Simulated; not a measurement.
# InPH4O (SMILES O[PH][InH2]) at r2SCAN/def2-SVPD (core potential)

What is the energy change on altering one bond length of InPH4O at r2SCAN/def2-SVPD (core potential)? 

The calculation is run with an electronic-structure code.

53 further runs of the same task are left out: 53 set aside as unsound or not needed. Runs told in other sessions of the task aren't counted.

## 1. Starting point

InPH4O: 7 atoms, total charge 0, spin state singlet. As SMILES, `O[PH][InH2]`. Geometry: relaxed at PBE0-D4/def2-TZVP. This is one conformer, not always the lowest.

Bond lengths: O1–P2 1.670 Å, P2–In3 2.503 Å, O1–H4 0.960 Å, P2–H5 1.430 Å, In3–H6 1.723 Å, In3–H7 1.728 Å. Angles: O1–P2–In3 100.9°, O1–P2–H5 100.1°, In3–P2–H5 92.3°, P2–O1–H4 109.0°, P2–In3–H6 120.5°, P2–In3–H7 117.4°, H6–In3–H7 122.0°.

## 2. The energy at r2SCAN/def2-SVPD (core potential)

Contents of input.yaml:

```yaml
crystal:
  periodic: [false, false, false]
  atoms:
    - {symbol: O, position_ang: [-1.844500, 0.146900, 0.079200]}
    - {symbol: P, position_ang: [-0.622800, -0.370000, -0.935500]}
    - {symbol: In, position_ang: [1.396900, 0.365900, 0.345900]}
    - {symbol: H, position_ang: [-2.634300, 0.311800, -0.441900]}
    - {symbol: H, position_ang: [-0.483700, -1.722100, -0.492200]}
    - {symbol: H, position_ang: [1.278200, 1.623200, 1.518000]}
    - {symbol: H, position_ang: [2.910100, -0.355700, -0.073500]}
basis:
  gaussian: {orbitals: def2-SVPD}
hamiltonian: {xc: r2scan}
accuracy: high
output: {orbitals: {seedname: orbitals}}
```

Started as:

```sh
$ dft run input.yaml --threads 1 --pin off --max-ram 3480MiB --events-out events.jsonl --progress --plain --runs-dir runs
```

The program printed:

```text
Warning: RAYON_NUM_THREADS=1 ignored (pool sized by the plan → 1); use --threads N
Functional definition: r2SCAN
  name "r2SCAN"
  parameter k0 = 0.174
  parameter k1 = 0.065
  parameter a1 = 4.9479
  exchange = r2scan_x(k0 = k0, k1 = k1, a1 = a1)
  correlation = r2scan_c
2372 factors; integrals over basis functions are off by at most 3.2e-9 eV
mean field evaluation 1: about -16565.1485 eV, gradient 5.1e1 eV
mean field evaluation 2: about -16495.1443 eV, gradient 1.5e2 eV
mean field evaluation 4: about -16569.6717 eV, gradient 9.5e0 eV
mean field evaluation 8: about -16570.0524 eV, gradient 7.2e-1 eV
mean field evaluation 16: about -16570.0542 eV, gradient 1.2e-4 eV
mean field -16570.05421465 eV, -608.9382608023 hartree, gradient 1.9e-8 eV, S^2 0.000000; 0 other end points of the search recorded, 0 dependent functions left out
reference -16570.05421586 eV, -608.9382608468 hartree; 24, 24 occupied and 87, 87 virtual orbitals, 2372 factors
Total energy: -16570.05421586 eV, -608.9382608468 hartree
```

It took 20 s on 1 thread of Arm Neoverse V1, shared host; peak memory 0.4 GiB.

## 3. The distorted shape

Contents of job.yaml:

```yaml
crystal:
  periodic: [false, false, false]
  atoms:
    - symbol: O
      position_ang: [-1.725990, 0.122157, 0.157391]
    - symbol: P
      position_ang: [-0.504290, -0.394743, -0.857309]
    - symbol: In
      position_ang: [1.515410, 0.341157, 0.424091]
    - symbol: H
      position_ang: [-2.634300, 0.311800, -0.441900]
    - symbol: H
      position_ang: [-0.365190, -1.746843, -0.414009]
    - symbol: H
      position_ang: [1.396710, 1.598457, 1.596191]
    - symbol: H
      position_ang: [3.028610, -0.380443, 0.004691]
basis:
  gaussian:
    orbitals: def2-SVPD
hamiltonian:
  xc: {name: r2SCAN}
accuracy: high
output: {orbitals: {seedname: orbitals}}
```

Started as:

```sh
$ dft run job.yaml --threads 1 --pin off --max-ram 3480MiB --events-out events.jsonl --progress --plain --runs-dir runs
```

The program printed:

```text
Warning: RAYON_NUM_THREADS=1 ignored (pool sized by the plan → 1); use --threads N
Functional definition: r2SCAN
  name "r2SCAN"
  parameter k0 = 0.174
  parameter k1 = 0.065
  parameter a1 = 4.9479
  exchange = r2scan_x(k0 = k0, k1 = k1, a1 = a1)
  correlation = r2scan_c
2379 factors; integrals over basis functions are off by at most 3.2e-9 eV
mean field evaluation 1: about -16564.9019 eV, gradient 5.0e1 eV
mean field evaluation 2: about -16494.1555 eV, gradient 1.5e2 eV
mean field evaluation 4: about -16569.3529 eV, gradient 8.9e0 eV
mean field evaluation 8: about -16569.6877 eV, gradient 6.9e-1 eV
mean field evaluation 16: about -16569.6894 eV, gradient 1.3e-4 eV
mean field -16569.68937507 eV, -608.9248531951 hartree, gradient 6.9e-8 eV, S^2 0.000000; 0 other end points of the search recorded, 0 dependent functions left out
reference -16569.68937628 eV, -608.9248532394 hartree; 24, 24 occupied and 87, 87 virtual orbitals, 2379 factors
Total energy: -16569.68937628 eV, -608.9248532394 hartree
```

Wall time 22 s (1 thread of Arm Neoverse V1, shared host); peak memory 0.4 GiB.

## 4. What came out

Level: r2SCAN/def2-SVPD (core potential).

| quantity | value |
| --- | --- |
| first shape: total energy | -608.93826 Eh |
| first shape: HOMO energy | -5.75 eV |
| first shape: LUMO energy | -2.28 eV |
| first shape: HOMO–LUMO gap | 3.47 eV |
| distorted shape: total energy | -608.92485 Eh |
| distorted shape: HOMO energy | -5.69 eV |
| distorted shape: LUMO energy | -2.27 eV |
| distorted shape: HOMO–LUMO gap | 3.43 eV |
| energy change with the O1–H4 bond stretched from 0.960 to 1.105 Å | 0.365 eV |

**Reading.** With the O1–H4 bond stretched from 0.960 to 1.105 Å the energy rises by 0.36 eV (8.4 kcal/mol). The first shape isn't relaxed at this level, so the change isn't measured from a minimum.
